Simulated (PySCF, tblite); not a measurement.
# C₈H₁₁BrO: geometry, infrared bands and NMR shifts

Aim: predict the infrared bands and NMR shifts of C₈H₁₁BrO (`C=CC[C@](C)(C=C)C(=O)Br`).

Computed with tblite 0.8.0 and PySCF 2.14.0, with density-fitted response routines of our own, on a single molecule in the gas phase. Atoms count from 0, in the outputs and in this text.

**1. Starting geometry**

21 atoms, charge 0, multiplicity 1; geometry from: force field or distance geometry start.

Bonds of the start (Å): C0–C1 1.33, C1–C2 1.49, C2–C3 1.53, C3–C4 1.48, C3–C5 1.47, C5–C6 1.33, C3–C7 1.50, C7–O8 1.22, C7–Br9 1.93, C0–H10 1.09, C0–H11 1.08, C1–H12 1.10, C2–H13 1.11, C2–H14 1.08, C4–H15 1.12, C4–H16 1.12, C4–H17 1.10, C5–H18 1.11, C6–H19 1.08, C6–H20 1.10.

**2. Geometry optimisation with GFN2-xTB**

Job settings and geometry (Å):

```
{"job": {"kind": "relax", "xc": "GFN2-xTB", "basis": "xTB"}, "charge": 0, "multiplicity": 1}
C      2.785600     0.584100    -0.739300
C      1.791500     0.629900     0.144100
C      1.051500    -0.579800     0.608200
C     -0.435600    -0.432600     0.290800
C     -0.555700    -0.287100    -1.177800
C     -0.959600     0.685500     1.094900
C     -2.025100     1.382100     0.717900
C     -1.216100    -1.651100     0.679000
O     -0.683700    -2.629200     1.171200
Br    -3.119200    -1.752300     0.400200
H      3.240300     1.550400    -0.976500
H      3.107000    -0.333000    -1.213300
H      1.495300     1.577000     0.612800
H      1.129800    -0.612300     1.714300
H      1.405900    -1.484200     0.142800
H      0.307600     0.282900    -1.594700
H     -0.434200    -1.313000    -1.614200
H     -1.524800     0.069400    -1.542500
H     -0.435500     0.955900     2.033900
H     -2.581700     1.172300    -0.177800
H     -2.351900     2.201700     1.366400
```

Run with:

```console
$ OMP_NUM_THREADS=1 python probes_run.py task.json out
```

This one command runs all jobs of the session in turn.

The program printed:

```text
step      E/eV     max force
  0    -838.30073    3.449
  1    -838.44524    4.612
  2    -838.57046    1.099
  3    -838.61732    0.824
  4    -838.68436    0.596
  5    -838.70687    0.468
  6    -838.72468    0.296
  7    -838.73824    0.231
  8    -838.74443    0.211
  9    -838.74989    0.185
 10    -838.75392    0.201
 11    -838.75813    0.158
 12    -838.76253    0.151
 13    -838.76550    0.131
 14    -838.76791    0.136
 15    -838.77041    0.129
 16    -838.77270    0.127
 17    -838.77444    0.085
 18    -838.77582    0.081
 19    -838.77735    0.110
 20    -838.77955    0.138
 21    -838.78265    0.153
 22    -838.78650    0.146
 23    -838.79053    0.144
 24    -838.79447    0.151
 25    -838.79814    0.140
 26    -838.80107    0.128
 27    -838.80330    0.116
 28    -838.80525    0.091
 29    -838.80720    0.097
 30    -838.80903    0.095
 31    -838.81048    0.097
 32    -838.81153    0.082
 33    -838.81244    0.072
 34    -838.81336    0.115
 35    -838.81452    0.085
 36    -838.81599    0.081
 37    -838.81749    0.095
 38    -838.81851    0.088
 39    -838.81968    0.076
 40    -838.82033    0.073
 41    -838.82092    0.070
 42    -838.82164    0.067
 43    -838.82262    0.078
 44    -838.82357    0.082
 45    -838.82425    0.068
 46    -838.82476    0.047
 47    -838.82532    0.057
 48    -838.82588    0.052
 49    -838.82629    0.039
 50    -838.82654    0.038
 51    -838.82674    0.036
 52    -838.82700    0.054
 53    -838.82733    0.056
 54    -838.82768    0.039
 55    -838.82781    0.027
 56    -838.82791    0.022
 57    -838.82801    0.021
 58    -838.82810    0.019
 59    -838.82817    0.022
 60    -838.82827    0.023
 61    -838.82840    0.032
 62    -838.82856    0.034
 63    -838.82872    0.026
 64    -838.82883    0.024
 65    -838.82893    0.024
 66    -838.82903    0.021
 67    -838.82913    0.021
 68    -838.82920    0.017
 69    -838.82925    0.014
 70    -838.82929    0.016
 71    -838.82934    0.019
 72    -838.82938    0.018
 73    -838.82944    0.016
 74    -838.82950    0.019
 75    -838.82958    0.024
 76    -838.82968    0.025
 77    -838.82979    0.025
 78    -838.82990    0.023
 79    -838.83001    0.023
 80    -838.83013    0.023
 81    -838.83026    0.031
 82    -838.83040    0.030
 83    -838.83053    0.021
 84    -838.83065    0.024
 85    -838.83078    0.028
 86    -838.83095    0.043
 87    -838.83116    0.047
 88    -838.83137    0.034
 89    -838.83155    0.029
 90    -838.83171    0.025
 91    -838.83186    0.028
 92    -838.83200    0.025
 93    -838.83211    0.042
 94    -838.83220    0.024
 95    -838.83230    0.023
 96    -838.83237    0.017
 97    -838.83244    0.015
 98    -838.83250    0.017
 99    -838.83254    0.015
100    -838.83260    0.018
101    -838.83264    0.015
102    -838.83266    0.010
```

Step by step: (not every step is listed)

| step | energy from step 0 (eV) | largest force (eV/Å) |
| --- | --- | --- |
| 0 | 0.0000 | 3.4493 |
| 1 | -0.1445 | 4.6117 |
| 2 | -0.2697 | 1.0989 |
| 3 | -0.3166 | 0.8244 |
| 4 | -0.3836 | 0.5963 |
| 5 | -0.4061 | 0.4678 |
| 6 | -0.4239 | 0.2958 |
| 7 | -0.4375 | 0.2313 |
| 8 | -0.4437 | 0.2112 |
| 16 | -0.4720 | 0.1271 |
| 24 | -0.4937 | 0.1511 |
| 32 | -0.5108 | 0.0823 |
| 40 | -0.5196 | 0.0730 |
| 48 | -0.5251 | 0.0517 |
| 56 | -0.5272 | 0.0217 |
| 64 | -0.5281 | 0.0242 |
| 72 | -0.5286 | 0.0184 |
| 80 | -0.5294 | 0.0228 |
| 88 | -0.5306 | 0.0338 |
| 96 | -0.5316 | 0.0175 |
| 97 | -0.5317 | 0.0154 |
| 98 | -0.5318 | 0.0172 |
| 99 | -0.5318 | 0.0153 |
| 100 | -0.5319 | 0.0179 |
| 101 | -0.5319 | 0.0151 |
| 102 | -0.5319 | 0.0099 |

Close pairs (by a distance rule), those that changed most:

| bond | before (Å) | after (Å) | change (Å) |
| --- | --- | --- | --- |
| C7–Br9 | 1.926 | 1.974 | +0.048 |
| C3–C4 | 1.481 | 1.528 | +0.048 |
| C3–C5 | 1.474 | 1.513 | +0.039 |
| C7–O8 | 1.218 | 1.180 | -0.038 |
| C4–H16 | 1.121 | 1.088 | -0.033 |
| C4–H15 | 1.115 | 1.087 | -0.028 |
| C5–H18 | 1.109 | 1.083 | -0.026 |
| C6–H20 | 1.095 | 1.077 | -0.018 |

The final coordinates are the input of the step that follows.

**3. Vibrational analysis with GFN2-xTB**

Job settings and geometry (Å):

```
{"job": {"kind": "ir", "xc": "GFN2-xTB", "basis": "xTB"}, "charge": 0, "multiplicity": 1}
C      2.816706     0.614550    -0.696931
C      1.790017     0.631842     0.131356
C      1.056511    -0.591804     0.580262
C     -0.455987    -0.487157     0.279977
C     -0.679283    -0.336884    -1.224364
C     -1.058549     0.632446     1.099528
C     -1.893919     1.555474     0.662414
C     -1.102578    -1.748128     0.793882
O     -0.625978    -2.625666     1.422127
Br    -3.033686    -1.850288     0.396031
H      3.329965     1.513828    -0.990538
H      3.195285    -0.305684    -1.111143
H      1.424970     1.566111     0.538060
H      1.193716    -0.721951     1.658045
H      1.464365    -1.474346     0.084039
H     -0.220728     0.588766    -1.563152
H     -0.212498    -1.166316    -1.751868
H     -1.736458    -0.320862    -1.473407
H     -0.753091     0.624203     2.138640
H     -2.236580     1.602085    -0.356049
H     -2.271121     2.316725     1.323663
```

The program printed:

```text
mode    cm-1     km/mol
  1      23.8      0.04
  2      51.6      0.09
  3      68.4      0.18
  4      70.3      0.64
  5     134.0      0.88
  6     181.9      1.05
  7     194.5      0.45
  8     235.2      0.50
  9     268.9      1.57
 10     292.4      0.19
 11     341.4      0.43
 12     344.2      6.63
 13     399.7      0.44
 14     416.7      0.08
 15     489.1      3.55
 16     587.8      5.29
 17     621.2     11.83
 18     633.2      8.66
 19     694.8     79.26
 20     787.5     42.02
 21     891.1     25.78
 22     903.6     33.38
 23     909.2      7.51
 24     930.7     42.07
 25     954.0     47.54
 26     975.7      1.22
 27    1022.8     12.58
 28    1023.0     18.62
 29    1030.9     12.23
 30    1084.3      8.73
 31    1137.4      6.42
 32    1173.2      4.21
 33    1177.5      1.11
 34    1253.6      4.92
 35    1273.6      0.85
 36    1305.2      1.95
 37    1315.9      5.62
 38    1399.1      2.80
 39    1408.8      9.52
 40    1415.8      3.32
 41    1471.3      2.21
 42    1487.7      4.61
 43    1494.3      7.05
 44    1701.8      9.45
 45    1719.3     12.01
 46    1842.3    462.86
 47    2953.1     19.78
 48    2991.7     16.07
 49    3034.8     13.67
 50    3047.0      8.90
 51    3050.1     18.47
 52    3054.5     23.95
 53    3058.6     30.45
 54    3101.3     21.94
 55    3116.3      6.78
 56    3130.7     41.82
 57    3143.9     22.35
```

Which atoms move in the most intense modes:

| cm⁻¹ | km/mol | atoms |
| --- | --- | --- |
| 695 | 79.3 | C7 36 %, C5 18 % |
| 788 | 42.0 | C2 22 %, C7 20 %, C4 13 %, C5 11 % |
| 904 | 33.4 | H10 31 %, H20 13 %, C0 10 % |
| 931 | 42.1 | C3 15 %, H15 14 %, H16 11 % |
| 954 | 47.5 | C2 19 %, H17 12 %, C3 12 %, H10 11 % |
| 1842 | 462.9 | C7 59 %, O8 40 % |
| 3059 | 30.4 | H12 89 % |
| 3131 | 41.8 | H10 70 %, H11 19 % |

**4. Nuclear shieldings: PBE0/pcSseg-1**

Same as in step 3 but for these lines:

```diff
@@ -1,2 +1,2 @@
-{"job": {"kind": "ir", "xc": "GFN2-xTB", "basis": "xTB"}, "charge": 0, "multiplicity": 1}
+{"job": {"kind": "nmr", "xc": "PBE0", "basis": "pcSseg-1"}, "charge": 0, "multiplicity": 1}
 C      2.816706     0.614550    -0.696931
```

Method: GIAO PBE0/pcSseg-1 NMR shielding, non-relativistic, gas phase.

The program printed:

```text
coarse grid: 81144 points
cycle   1  E = -2959.5677253423  dE =  1.810e-01  |g| = 1.090e+00  |ddm| = 4.272e+00
cycle   2  E = -2959.0188866239  dE =  5.488e-01  |g| = 1.947e+00  |ddm| = 1.974e+00
cycle   3  E = -2959.7015556487  dE = -6.827e-01  |g| = 3.955e-01  |ddm| = 1.695e+00
cycle   4  E = -2959.7298944375  dE = -2.834e-02  |g| = 1.174e-01  |ddm| = 4.338e-01
cycle   5  E = -2959.7328891949  dE = -2.995e-03  |g| = 3.620e-02  |ddm| = 1.483e-01
cycle   6  E = -2959.7331498860  dE = -2.607e-04  |g| = 1.289e-02  |ddm| = 5.239e-02
cycle   7  E = -2959.7331919638  dE = -4.208e-05  |g| = 3.316e-03  |ddm| = 1.859e-02
cycle   8  E = -2959.7331943371  dE = -2.373e-06  |g| = 1.314e-03  |ddm| = 3.913e-03
final grid: 173040 points
cycle   9  E = -2959.7332366446  dE =  6.115e-07  |g| = 2.215e-03  |ddm| = 3.996e-03
cycle  10  E = -2959.7332340877  dE =  2.557e-06  |g| = 3.988e-03  |ddm| = 4.761e-03
cycle  11  E = -2959.7332377819  dE = -3.694e-06  |g| = 3.125e-04  |ddm| = 3.175e-03
cycle  12  E = -2959.7332378050  dE = -2.307e-08  |g| = 4.373e-05  |ddm| = 3.597e-04
cycle  13  E = -2959.7332378053  dE = -3.456e-10  |g| = 1.678e-05  |ddm| = 5.224e-05
converged SCF energy = -2959.7332378053

GIAO shielding tensors (ppm)
atom      isotropic    diamagn.    paramagn.     s11        s22        s33       span
  0 C       61.925     253.084    -191.160    -52.644     80.798    157.620    210.264
  1 C       42.375     256.905    -214.530    -80.589     45.669    162.043    242.632
  2 C      138.612     248.031    -109.419    129.028    137.751    149.057     20.028
  3 C      124.959     250.495    -125.537     96.672    115.062    163.142     66.470
  4 C      163.490     246.602     -83.113    150.161    164.564    175.743     25.582
  5 C       39.394     254.962    -215.567    -77.607     50.676    145.114    222.721
  6 C       55.013     254.637    -199.624    -64.583     57.453    172.171    236.754
  7 C      -10.447     249.776    -260.222   -106.398     15.774     59.284    165.681
  8 O     -285.459     397.283    -682.743   -698.090   -366.128    207.840    905.930
  9 Br    1684.053    3123.272   -1439.218    845.466   1460.496   2746.198   1900.733
 10 H       26.332      28.979      -2.647     22.915     25.226     30.854      7.939
 11 H       26.217      31.103      -4.886     22.215     25.540     30.895      8.680
 12 H       25.745      32.690      -6.945     22.356     24.089     30.790      8.434
 13 H       28.834      32.344      -3.510     25.070     28.218     33.214      8.144
 14 H       29.446      33.703      -4.257     26.188     28.590     33.559      7.371
 15 H       30.367      31.956      -1.589     25.661     29.587     35.853     10.192
 16 H       30.713      31.170      -0.457     26.919     28.668     36.551      9.632
 17 H       29.365      30.676      -1.310     25.054     29.068     33.973      8.920
 18 H       25.704      32.649      -6.944     23.388     25.035     28.690      5.302
 19 H       25.783      32.259      -6.477     20.971     25.281     31.095     10.125
 20 H       25.685      28.648      -2.964     22.704     25.131     29.218      6.514
```

It took 73 s on 1 thread of Arm Neoverse V1, shared host; peak memory 1.1 GiB.

Shifts follow as δ = σ(reference) − σ, with reference shieldings (ppm) from runs at the same level and on the same kind of geometry: ¹H TMS 31.72, ¹³C TMS 186.9, ¹⁷O H2O 336.1, ⁷⁹Br HBr 2622. The references are single molecules in the gas phase, so shifts against H2O, NH3, PH3, H3PO4 or CFCl3 are not on the usual liquid scales and can be off by tens of ppm. Atoms listed in one row are averaged.

| atoms | environment | σ (ppm) | δ (ppm) | δ scaled to CDCl3 |
| --- | --- | --- | --- | --- |
| C7 | carbonyl carbon | -10.4 | 197.4 | 175.9 |
| C5 | alkene CH | 39.4 | 147.5 | 142.1 |
| C1 | alkene CH | 42.4 | 144.6 | 139.2 |
| C6 | terminal =CH2 carbon | 55.0 | 131.9 | 126.8 |
| C0 | terminal =CH2 carbon | 61.9 | 125.0 | 120.1 |
| C3 | quaternary sp3 carbon α to a carbonyl | 125.0 | 62.0 | 58.6 |
| C2 | allylic sp3 CH2 | 138.6 | 48.3 | 45.2 |
| C4 | methyl carbon | 163.5 | 23.4 | 21.0 |
| H20 | hydrogen on a terminal =CH2 carbon | 25.68 | 6.03 | 5.79 |
| H18 | hydrogen on an alkene CH | 25.70 | 6.01 | 5.77 |
| H12 | hydrogen on an alkene CH | 25.75 | 5.97 | 5.74 |
| H19 | hydrogen on a terminal =CH2 carbon | 25.78 | 5.93 | 5.70 |
| H11 | hydrogen on a terminal =CH2 carbon | 26.22 | 5.50 | 5.29 |
| H10 | hydrogen on a terminal =CH2 carbon | 26.33 | 5.39 | 5.18 |
| H13 | hydrogen on an allylic sp3 CH2 | 28.83 | 2.88 | 2.82 |
| H14 | hydrogen on an allylic sp3 CH2 | 29.45 | 2.27 | 2.25 |
| H15, H16, H17 | hydrogen on a methyl carbon | 30.15 | 1.57 | 1.58 |
| O8 | carbonyl oxygen | -285.5 | 621.5 | – |
| Br9 | bromine bonded to C | 1684 | 938 | – |

The scaled column applies a straight-line fit of computed shieldings to shifts measured in CDCl3, with any fitted terms for Cl, Br or S neighbours (root-mean-square error 0.16 ppm for H, 1.9 ppm for C).

Charges from the same density, by scheme (e):

| atoms | Mulliken | IAO | Hirshfeld | ESP fit |
| --- | --- | --- | --- | --- |
| C0 | -0.12 | -0.32 | -0.10 | -0.49 |
| C1 | -0.23 | -0.13 | -0.03 | 0.00 |
| C2 | -0.04 | -0.25 | -0.07 | -0.38 |
| C3 | -0.68 | -0.01 | 0.02 | 0.69 |
| C4 | -0.09 | -0.42 | -0.12 | -0.49 |
| C5 | -0.10 | -0.14 | -0.04 | -0.27 |
| C6 | -0.08 | -0.29 | -0.08 | -0.47 |
| C7 | 0.42 | 0.34 | 0.18 | 0.13 |
| O8 | -0.27 | -0.32 | -0.18 | -0.30 |
| Br9 | -0.17 | -0.11 | -0.06 | -0.12 |

Mayer bond orders: C0–C1 1.98, C1–C2 1.04, C2–C3 1.00, C3–C4 1.01, C3–C5 0.94, C5–C6 1.99, C3–C7 0.86, C7–O8 2.09, C7–Br9 0.94.

**5. Summary of results**

```
                                                              quantity                                                     value
                             strongest single infrared mode (GFN2-xTB)                                     1842 cm⁻¹, 463 km/mol
                                          zero-point energy (GFN2-xTB)                                            104.1 kcal/mol
                                ¹³C shifts against TMS (PBE0/pcSseg-1)   197.4, 147.5, 144.6, 131.9, 125.0, 62.0, 48.3, 23.4 ppm
¹H shifts against TMS (PBE0/pcSseg-1, means over atoms taken as alike)  6.03, 6.01, 5.97, 5.93, 5.50, 5.39, 2.88, 2.27, 1.57 ppm
                                ¹⁷O shifts against H2O (PBE0/pcSseg-1)                                                 621.5 ppm
                               ⁷⁹Br shifts against HBr (PBE0/pcSseg-1)                                                   938 ppm
```

Over 102 steps the energy fell by 0.532 eV; of the close pairs, C7–Br9 changed most, 1.926 to 1.974 Å. All 57 modes are real, so the xTB geometry is a minimum. The strongest single mode, at 1842 cm⁻¹, moves mainly C7 and O8. Unscaled tight-binding wavenumbers are off by several per cent, some by more. Its intensities can rank the bands wrongly. C7 stands next to heavy halogen, whose spin-orbit shielding this run leaves out, so the computed shift lies too far downfield, most of all for carbon beside Br or I. At PBE0/pcSseg-1: The widest tensor belongs to Br9: span 1901 ppm, with a paramagnetic part of -1439 ppm. Spin-orbit coupling is left out, which matters for shieldings and couplings at and beside the heavy atoms.
